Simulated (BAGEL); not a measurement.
**CH3ClFIn (SMILES [CH3][In]([F])[Cl]), step by step**

We compute the energy (HF/ANO-RCC-VDZP), then a single-point energy (NEVPT2(2,2)/ANO-RCC-VDZP) of CH3ClFIn. 

The calculation is run with BAGEL 1.2.2.

## Step 1: The molecule

CH3ClFIn has 7 atoms, charge 0, and is taken as a singlet. SMILES: `[CH3][In]([F])[Cl]`. One bond was lengthened or shortened from a relaxed shape.

Bond lengths: C1–In2 2.122 Å, In2–F3 1.947 Å, In2–Cl4 2.316 Å, C1–H5 1.089 Å, C1–H6 0.926 Å, C1–H7 1.088 Å. Angles: C1–In2–F3 121.8°, C1–In2–Cl4 129.4°, F3–In2–Cl4 108.8°, In2–C1–H5 109.1°, In2–C1–H6 108.9°, In2–C1–H7 109.1°, H5–C1–H6 109.2°, H5–C1–H7 110.4°, H6–C1–H7 110.2°.

## Step 2: The energy at HF/ANO-RCC-VDZP (DKH2, density fitting with AutoAux) (run 1)

File hf.json:

```json
{ "bagel": [

{
  "title": "molecule",
  "basis": "ano-rcc-vdzp.json",
  "df_basis": "ano-rcc-vdzp-autoaux.json",
  "angstrom": true,
  "dkh": true,
  "geometry": [
    { "atom": "C", "xyz": [   -0.465869,    0.917548,    0.568469 ] },
    { "atom": "In", "xyz": [    0.315931,   -0.879952,   -0.243131 ] },
    { "atom": "F", "xyz": [    2.230931,   -1.159352,   -0.459331 ] },
    { "atom": "Cl", "xyz": [   -0.803469,   -2.762552,   -0.994331 ] },
    { "atom": "H", "xyz": [   -1.187969,    1.339148,   -0.129631 ] },
    { "atom": "H", "xyz": [   -0.891300,    0.725700,    1.368500 ] },
    { "atom": "H", "xyz": [    0.351231,    1.616548,    0.736369 ] }
  ]
},
{ "title": "hf" },
{ "title": "print", "file": "orbitals.molden", "orbitals": true }

]}
```

The basis set ANO-RCC-VDZP is read from a file made from the Basis Set Exchange's data (not shown).

Started as:

```console
BAGEL_NUM_THREADS=1 BAGEL hf.json > hf.out
```

The log of the run:

```text
* using 1 threads per process

  ===============================================================
  ===============================================================

  *** Geometry ***

  { "atom" : "C", "xyz" : [     -0.880365,      1.733914,      1.074251 ] },
  { "atom" : "In", "xyz" : [      0.597023,     -1.662868,     -0.459451 ] },
  { "atom" : "F", "xyz" : [      4.215849,     -2.190858,     -0.868010 ] },
  { "atom" : "Cl", "xyz" : [     -1.518336,     -5.220467,     -1.879013 ] },
  { "atom" : "H", "xyz" : [     -2.244936,      2.530623,     -0.244967 ] },
  { "atom" : "H", "xyz" : [     -1.684313,      1.371374,      2.586090 ] },
  { "atom" : "H", "xyz" : [      0.663730,      3.054833,      1.391536 ] },

  Number of auxiliary basis functions:     1185

  Since a DF basis is specified, we compute 2- and 3-index integrals:
    o Being stored without compression. Storage requirement is 0.103 GB

  Number of basis functions:      104
  Number of electrons      :       84

    * METHOD: MOLECULE                             3.31

  *** RHF ***

  === Nuclear Repulsion ===
   477.6957295827

      * DIIS with orbital gradients will be used.

  === RHF iteration (ano-rcc-vdzp.json) ===
      0      -6476.97089949          0.01941596           0.91
      1      -6477.14002251          0.01354514           0.90
      2      -6477.26688278          0.00202914           0.91
      3      -6477.26976509          0.00063428           0.91
      4      -6477.27020115          0.00012511           0.91
      5      -6477.27021915          0.00003924           0.91
      6      -6477.27022132          0.00001424           0.90
      7      -6477.27022173          0.00000321           0.91
      8      -6477.27022175          0.00000095           0.91
      9      -6477.27022174          0.00000032           0.92
     10      -6477.27022175          0.00000014           0.91
     11      -6477.27022175          0.00000006           0.92
     12      -6477.27022175          0.00000002           0.91
     13      -6477.27022175          0.00000001           0.92
    * SCF iteration converged.

    * Permanent dipole moment:
           (    0.983324,    -1.480935,    -0.689630) a.u.

    * METHOD: HF                                  15.54

    * METHOD: PRINT                                0.02

  ===============================================================
```

Wall time 19 s (1 thread of Arm Neoverse V1, shared host); peak memory 0.39 GiB.

## Step 3: A single-point energy at NEVPT2(2,2)/ANO-RCC-VDZP (DKH2, density fitting with AutoAux) (run 2)

File input.json:

```json
{ "bagel": [

{
  "title": "molecule",
  "basis": "ano-rcc-vdzp.json",
  "df_basis": "ano-rcc-vdzp-autoaux.json",
  "angstrom": "true",
  "dkh": "true",
  "geometry": [
    { "atom": "C", "xyz": [   -0.465869,    0.917548,    0.568469 ] },
    { "atom": "In", "xyz": [    0.315931,   -0.879952,   -0.243131 ] },
    { "atom": "F", "xyz": [    2.230931,   -1.159352,   -0.459331 ] },
    { "atom": "Cl", "xyz": [   -0.803469,   -2.762552,   -0.994331 ] },
    { "atom": "H", "xyz": [   -1.187969,    1.339148,   -0.129631 ] },
    { "atom": "H", "xyz": [   -0.891300,    0.725700,    1.368500 ] },
    { "atom": "H", "xyz": [    0.351231,    1.616548,    0.736369 ] }
  ]
},
{
  "title": "hf"
},
{
  "title": "nevpt2",
  "nstate": 1,
  "nact": 2,
  "nclosed": 41,
  "active": [33, 66],
  "maxiter": 200,
  "natocc": "true",
  "ncore": 25
},
{
  "title": "print",
  "file": "orbitals.molden",
  "orbitals": "true"
}

]}
```

The basis set ANO-RCC-VDZP is read from a file made from the Basis Set Exchange's data (not shown).

Started as:

```console
BAGEL_NUM_THREADS=1 BAGEL input.json > input.out
```

The log of the run:

```text
* using 1 threads per process

  ===============================================================
  ===============================================================

  *** Geometry ***

  { "atom" : "C", "xyz" : [     -0.880365,      1.733914,      1.074251 ] },
  { "atom" : "In", "xyz" : [      0.597023,     -1.662868,     -0.459451 ] },
  { "atom" : "F", "xyz" : [      4.215849,     -2.190858,     -0.868010 ] },
  { "atom" : "Cl", "xyz" : [     -1.518336,     -5.220467,     -1.879013 ] },
  { "atom" : "H", "xyz" : [     -2.244936,      2.530623,     -0.244967 ] },
  { "atom" : "H", "xyz" : [     -1.684313,      1.371374,      2.586090 ] },
  { "atom" : "H", "xyz" : [      0.663730,      3.054833,      1.391536 ] },

  Number of auxiliary basis functions:     1185

  Since a DF basis is specified, we compute 2- and 3-index integrals:
    o Being stored without compression. Storage requirement is 0.103 GB

  Number of basis functions:      104
  Number of electrons      :       84

    * METHOD: MOLECULE                             3.34

  *** RHF ***

  === Nuclear Repulsion ===
   477.6957295827

      * DIIS with orbital gradients will be used.

  === RHF iteration (ano-rcc-vdzp.json) ===
      0      -6476.97089949          0.01941596           0.91
      1      -6477.14002251          0.01354514           0.90
      2      -6477.26688278          0.00202914           0.91
      3      -6477.26976509          0.00063428           0.91
      4      -6477.27020115          0.00012511           0.91
      5      -6477.27021915          0.00003924           0.91
      6      -6477.27022132          0.00001424           0.91
      7      -6477.27022173          0.00000321           0.91
      8      -6477.27022175          0.00000095           0.91
      9      -6477.27022174          0.00000032           0.91
     10      -6477.27022175          0.00000014           0.91
     11      -6477.27022175          0.00000006           0.92
     12      -6477.27022175          0.00000002           0.91
     13      -6477.27022175          0.00000001           0.91
    * SCF iteration converged.

    * Permanent dipole moment:
           (    0.983324,    -1.480935,    -0.689630) a.u.

    * METHOD: HF                                  15.53

    * freezing 25 orbitals
  ---------------------------
      CASSCF calculation
  ---------------------------

    ==== Active orbitals : =====
         Orbital 33
         Orbital 66
    ============================

    * nstate   :      1
    * nclosed  :     41
    * nact     :      2
    * nvirt    :     61
  === CASSCF iteration (ano-rcc-vdzp.json) ===

    * Using the second-order algorithm

      0  0     -6477.27037659     2.27e-05      0.27

      1  0     -6477.27087445     7.20e-05      2.95

      2  0     -6477.27812361     3.77e-04      3.24

      3  0     -6477.28003700     6.60e-04      3.95

      4  0     -6477.28154914     8.75e-05      4.28

      5  0     -6477.28161875     1.51e-05      4.08

      6  0     -6477.28161992     4.59e-06      4.27

      7  0     -6477.28161995     1.29e-06      4.22

      8  0     -6477.28161995     3.56e-07      4.26

      9  0     -6477.28161995     9.57e-08      4.28

     10  0     -6477.28161995     2.52e-08      3.73

     11  0     -6477.28161994     6.31e-09      3.72

    * Second-order optimization converged. *

     guess   0:   closed 1.                   open ..

  === FCI iteration ===

      0  0     -6477.27013187     8.25e-02      0.00
      1  0     -6477.28161721     9.54e-04      0.00
      2  0 *   -6477.28161995     6.72e-16      0.00

     * ci vector, state   0, <S^2> = 0.0000
       2.     0.9975845481
       .2    -0.0694627190

  === DF-NEVPT2 calculation ===

    * 3-index integral transformation done
    * assembly done

      NEVPT2 correlation energy:   -0.9301632956      0.39

          (+0)     -0.8202274650
          (+0)'    -0.0709241163
          (+1)     -0.0025131254
          (+1)'    -0.0000081710
          (+2)     -0.0001207240
          (-1)     -0.0263234555
          (-1)'    -0.0000634711
          (-2)     -0.0099827672

      NEVPT2 total energy:       -6478.2117832390

    * METHOD: NEVPT2                              48.34

    * METHOD: PRINT                                0.02

  ===============================================================
```

Run time: 68 s. Hardware: 1 thread of Arm Neoverse V1, shared host; peak memory 0.41 GiB.

## Step 4: Summary of results

```
                                     quantity           value
         run 1, HF/ANO-RCC-VDZP: total energy  -6477.27022 Eh
        run 1, HF/ANO-RCC-VDZP: dipole moment          4.85 D
          run 1, HF/ANO-RCC-VDZP: HOMO energy       -11.90 eV
          run 1, HF/ANO-RCC-VDZP: LUMO energy         1.07 eV
        run 1, HF/ANO-RCC-VDZP: HOMO–LUMO gap        12.97 eV
run 2, NEVPT2(2,2)/ANO-RCC-VDZP: total energy  -6478.21178 Eh
```
